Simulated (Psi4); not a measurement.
# B3LYP/def2-SVP run of SiHCl2OF (SMILES O[Si](F)(Cl)Cl)

Aim: the vertical singlet–triplet gap of SiHCl2OF at B3LYP/def2-SVP, from 2 runs. 

Program for the calculation: Psi4 1.11.

### Step 1. The structure to begin with

SiHCl2OF: 6 atoms, total charge 0, spin state singlet. SMILES: `O[Si](F)(Cl)Cl`. The shape is that of a PBE0-D4/def2-TZVP optimisation. This is one conformer, not always the lowest.

Bond lengths: O1–Si2 1.612 Å, Si2–F3 1.579 Å, Si2–Cl4 2.026 Å, Si2–Cl5 2.011 Å, O1–H6 0.959 Å. Angles: O1–Si2–F3 111.1°, O1–Si2–Cl4 111.7°, O1–Si2–Cl5 107.8°, F3–Si2–Cl4 106.6°, F3–Si2–Cl5 108.3°, Cl4–Si2–Cl5 111.3°, Si2–O1–H6 118.9°.

### Step 2. The energy at B3LYP/def2-SVP

job.py reads:

```python
import psi4

psi4.set_memory(2200000000)
psi4.set_num_threads(1)
psi4.core.set_output_file('run.log', False)

mol = psi4.geometry("""
0 1
O     -0.507700     0.453700     1.122500
Si     0.219500     0.013400    -0.247400
F      1.583200    -0.726700     0.044400
Cl    -0.921300    -1.272900    -1.319600
Cl     0.618000     1.683900    -1.294500
H     -0.949600    -0.215500     1.648500
symmetry c1
no_reorient
no_com
""")

psi4.set_options({
    'basis': 'def2-SVP',
    'puream': True,
    'e_convergence': 1e-09,
    'd_convergence': 1e-08,
    'scf_type': 'pk',
    'dft_radial_points': 99,
    'dft_spherical_points': 590,
})

e_tot, wfn = psi4.energy("b3lyp", return_wfn=True)
psi4.oeprop(wfn, "WIBERG_LOWDIN_INDICES", "DIPOLE", "QUADRUPOLE", title="B3LYP")
print(f'b3lyp energy: {e_tot:.10f} Eh')
```

Started as:

```sh
$ python job.py
```

run.log:

```text
[...]
  Running in c1 symmetry.
[...]
  Nuclear repulsion =  382.547113407934035
[...]
  Multiplicity = 1
[...]
  Nalpha       = 33
  Nbeta        = 33
[...]
    Number of basis functions: 87
[...]
   @RKS iter   1: -1385.09204006333516    2.56138e-02   8.58808e-03 ADIIS/DIIS
[...]
   @RKS iter  12: -1385.29318887788168   -1.59162e-12   2.32829e-09 DIIS
[...]
    Orbital Energies [Eh]
    ---------------------
    Doubly Occupied:
       1A   -101.515827     2A   -101.514209     3A    -66.245526
       4A    -24.698941     5A    -19.170042     6A     -9.472453
       7A     -9.471021     8A     -7.238774     9A     -7.237491
      10A     -7.232586    11A     -7.232371    12A     -7.230984
      13A     -7.230897    14A     -5.401887    15A     -3.765071
      16A     -3.764822    17A     -3.763700    18A     -1.192746
      19A     -1.032909    20A     -0.858629    21A     -0.837115
      22A     -0.598989    23A     -0.535025    24A     -0.480601
      25A     -0.477450    26A     -0.448786    27A     -0.417492
      28A     -0.390629    29A     -0.380850    30A     -0.362644
      31A     -0.344079    32A     -0.339032    33A     -0.332134
[...]
  @RKS Final Energy: -1385.29318887788168
   => Energetics <=
    Nuclear Repulsion Energy =            382.5471134079340345
    One-Electron Energy =               -2677.5242517382812366
    Two-Electron Energy =                 987.9277373225664860
    DFT Exchange-Correlation Energy =     -78.2437878701009879
    Empirical Dispersion Energy =           0.0000000000000000
    VV10 Nonlocal Energy =                  0.0000000000000000
    Total Energy =                      -1385.2931888778819030
[...]
 Multipole Moments:
 ------------------------------------------------------------------------------------
     Multipole            Electronic (a.u.)      Nuclear  (a.u.)        Total (a.u.)
 ------------------------------------------------------------------------------------
 L = 1.  Multiply by 2.5417464519 to convert [e a0] to [Debye]
 Dipole X            :        -13.9968753           13.5200456           -0.4768297
 Dipole Y            :         -7.9591317            7.6503672           -0.3087645
 Dipole Z            :         70.1533934          -69.6840288            0.4693646
 Magnitude           :                                                    0.7368889
 L = 2.  Multiply by 1.3450342976 to convert [e a0^2] to [Debye ang]
 Quadrupole XX       :       -204.1343238          168.2658567          -35.8684671
 Quadrupole XY       :        -90.4537569           91.6899699            1.2362131
[...]
```

On the terminal:

```text
b3lyp energy: -1385.2931888779 Eh
```

Run time: 7.5 s. Hardware: 1 thread of Intel Xeon 6975P-C (Granite Rapids), shared host; peak memory 0.92 GiB.

### Step 3. The triplet

run_ase.py reads:

```python
import numpy as np
from ase.calculators.psi4 import Psi4
from ase import Atoms

mol = Atoms(['O', 'Si', 'F', 'Cl', 'Cl', 'H'], positions=[
    [-0.507700, 0.453700, 1.122500],
    [0.219500, 0.013400, -0.247400],
    [1.583200, -0.726700, 0.044400],
    [-0.921300, -1.272900, -1.319600],
    [0.618000, 1.683900, -1.294500],
    [-0.949600, -0.215500, 1.648500],
])
calc = Psi4(atoms=mol, method='b3lyp', basis='def2-SVP', memory='2200MB', num_threads=1, charge=0, multiplicity=3, label='psi4-calc', reference='uks')
calc.psi4.set_options({'puream': True, 'e_convergence': 1e-09, 'd_convergence': 1e-08, 'scf_type': 'pk', 'dft_radial_points': 99, 'dft_spherical_points': 590, 'maxiter': 100})
mol.calc = calc

print(f'energy: {mol.get_potential_energy():.6f} eV')
```

Started as:

```sh
$ python run_ase.py
```

psi4-calc.dat:

```text
[...]
  Running in c1 symmetry.
[...]
  Nuclear repulsion =  382.547113407934091
[...]
  Multiplicity = 3
[...]
  Nalpha       = 34
  Nbeta        = 32
[...]
    Number of basis functions: 87
[...]
   @UKS iter   1: -1384.72883921211360    3.88815e-01   9.38587e-03 ADIIS/DIIS
[...]
   @UKS iter  33: -1384.99332481374222   -3.18323e-12   4.68080e-09 DIIS
[...]
   @S^2 Observed:                2.004334453E+00
[...]
    Orbital Energies [Eh]
    ---------------------
    Alpha Occupied:
       1A   -101.550344     2A   -101.536478     3A    -66.204974
       4A    -24.692098     5A    -19.209341     6A     -9.507972
       7A     -9.494395     8A     -7.274885     9A     -7.271346
      10A     -7.265638    11A     -7.260243    12A     -7.257905
      13A     -7.252614    14A     -5.371874    15A     -3.733612
      16A     -3.732693    17A     -3.732199    18A     -1.188090
      19A     -1.070381    20A     -0.890683    21A     -0.868933
      22A     -0.616821    23A     -0.542397    24A     -0.496320
      25A     -0.484290    26A     -0.457322    27A     -0.439721
      28A     -0.420946    29A     -0.414780    30A     -0.401270
      31A     -0.382989    32A     -0.367392    33A     -0.364541
      34A     -0.048942
[...]
  @UKS Final Energy: -1384.99332481374222
   => Energetics <=
    Nuclear Repulsion Energy =            382.5471134079340914
    One-Electron Energy =               -2676.5788307915281621
    Two-Electron Energy =                 987.2457830367868610
    DFT Exchange-Correlation Energy =     -78.2073904669349247
    Empirical Dispersion Energy =           0.0000000000000000
    VV10 Nonlocal Energy =                  0.0000000000000000
    Total Energy =                      -1384.9933248137422197
  UHF NO Occupations:
  HONO-2 :   32  A 1.9988005
  HONO-1 :   33  A 1.0000000
[...]
 Multipole Moments:
 ------------------------------------------------------------------------------------
     Multipole            Electronic (a.u.)      Nuclear  (a.u.)        Total (a.u.)
 ------------------------------------------------------------------------------------
 L = 1.  Multiply by 2.5417464519 to convert [e a0] to [Debye]
 Dipole X            :          1.6129406           -1.8802317           -0.2672911
 Dipole Y            :         -0.3014811            0.2176149           -0.0838662
 Dipole Z            :         -3.1664946            2.8439366           -0.3225580
 Magnitude           :                                                    0.4272256
[...]
```

Standard output:

```text
energy: -37687.588003 eV
```

Run time: 26 s. Hardware: 1 thread of Intel Xeon 6975P-C (Granite Rapids), shared host; peak memory 0.94 GiB.

### Step 4. Outcome

Level: B3LYP/def2-SVP.

| quantity | value |
| --- | --- |
| singlet: total energy | -1385.29319 Eh |
| singlet: dipole moment | 1.87 D |
| singlet: HOMO energy | -9.04 eV |
| singlet: LUMO energy | 0.36 eV |
| singlet: HOMO–LUMO gap | 9.40 eV |
| triplet: total energy | -1384.99332 Eh |
| triplet: dipole moment | 1.09 D |
| triplet: HOMO energy (highest over α and β) | -1.33 eV |
| triplet: ⟨S²⟩ | 2.004 |
| vertical energy of the triplet above the singlet | 8.160 eV |

In words: At this shape the triplet lies 8.16 eV (787 kJ/mol) above the singlet. With no_com the log's rotational constants are taken about the origin, not the centre of mass, so they aren't the molecule's.
